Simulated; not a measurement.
# C2H2BF2: vertical spin-state energies

Which spin state of C2H2BF2 lies lowest at this geometry? Wanted for C2H2BF2: vertical spin-state energies. SMILES: C=[C]B(F)F.

Program: an electronic-structure code through its Python package. Level of theory: Hartree-Fock/6-31G*. These are calculated values, not measurements.

## (1) The system

Bond lengths: C1–C2 1.333 Å, C2–B3 1.567 Å, B3–F4 1.446 Å, B3–F5 1.444 Å, C1–H6 1.084 Å, C1–H7 1.086 Å. Angles: C1–C2–B3 122.4°, C2–C1–H6 119.5°, C2–C1–H7 121.5°, H6–C1–H7 119.0°, C2–B3–F4 120.7°, C2–B3–F5 119.6°, F4–B3–F5 119.7°.

No structure file is read: the coordinates are typed or built in the script.

## (2) The code

The input, spin_c2h2bf2.py:

```python
import dft as az
from ase import Atoms


def main() -> None:
    atoms = Atoms(["C", "C", "B", "F", "F", "H", "H"], positions=[
        [-1.1857, -0.4666, 0.2878],
        [0.0678, -0.7776, -0.0441],
        [1.1674, 0.3123, -0.2884],
        [0.8548, 1.718, -0.1599],
        [2.507, -0.0921, -0.6457],
        [-1.9081, -1.2597, 0.4457],
        [-1.5032, 0.5657, 0.4047],
    ])
    geometry = az.Crystal.molecule_from_ase(atoms)

    setup = geometry.calculation()
    setup = setup.basis(gaussian="6-31G*").functional("HF")
    found = {}
    for unpaired in [1, 3]:
        summary = setup.spin("collinear", total=unpaired).run(threads=1).report
        s = unpaired / 2
        found[unpaired] = summary["free_energy_ev"]
        print(f"2S+1 = {unpaired + 1}: E = {found[unpaired]:.5f} eV, <S^2> = {abs(summary['mean_field']['state']['spin_squared']):.3f} (pure state {s * (s + 1):.2f})")
    lowest = min(found, key=found.get)
    for unpaired, e in found.items():
        print(f"multiplicity {unpaired + 1}: {23.060548 * (e - found[lowest]):.1f} kcal/mol above the lowest")


if __name__ == "__main__":
    main()
```

## (3) The input behind the calls

The engine receives this input (first run):

```yaml
crystal:
  periodic: [false, false, false]
  atoms:
    - { symbol: C, position_ang: [-1.1857, -0.4666, 0.2878] }
    - { symbol: C, position_ang: [0.0678, -0.7776, -0.0441] }
    - { symbol: B, position_ang: [1.1674, 0.3123, -0.2884] }
    - { symbol: F, position_ang: [0.8548, 1.718, -0.1599] }
    - { symbol: F, position_ang: [2.507, -0.0921, -0.6457] }
    - { symbol: H, position_ang: [-1.9081, -1.2597, 0.4457] }
    - { symbol: H, position_ang: [-1.5032, 0.5657, 0.4047] }
basis:
  gaussian:
    orbitals: "6-31G*"
hamiltonian:
  xc: hf
magnetization:
  spin_polarized: true
  initial_magnetization: 1.0
```

## (4) The run

Started as:

```
$ python spin_c2h2bf2.py
```

Output:

```text
2S+1 = 2: E = -8176.79895 eV, <S^2> = 1.020 (pure state 0.75)
2S+1 = 4: E = -8173.95641 eV, <S^2> = 3.764 (pure state 3.75)
multiplicity 2: 0.0 kcal/mol above the lowest
multiplicity 4: 65.6 kcal/mol above the lowest
```

Run time: 2.1 s. Hardware: 1 thread of Arm Neoverse V2, shared host; peak memory 0.21 GiB.

## (5) Inputs of later runs

The engine's inputs for the other runs:

Run 2, against run 1:

```diff
@@ -18 +18 @@
-  initial_magnetization: 1.0
+  initial_magnetization: 3.0
```

## (6) The runs side by side

The 2 runs, in the order started:

```csv
run,2S+1,energy from run 1 (eV),<S²>,SCF cycles,CPU time (s)
1,2,0.0000,1.02,23,0.93
2,4,2.8425,3.76,13,0.77
```

## (7) What came out

| quantity | value |
| --- | --- |
| runs compared | 2 |
| lowest | run 1 (2S+1 = 2) |
| next above it by | 2.843 eV |

In order: multiplicity 2 (+0.00 eV) and multiplicity 4 (+2.84 eV), all at the one geometry. The geometry is a force-field or estimated start, not a minimum of this method, and the basis set is short of its limit. All parts are taken at fixed geometry, without zero-point energy. The species is open-shell (spin multiplicity 2).
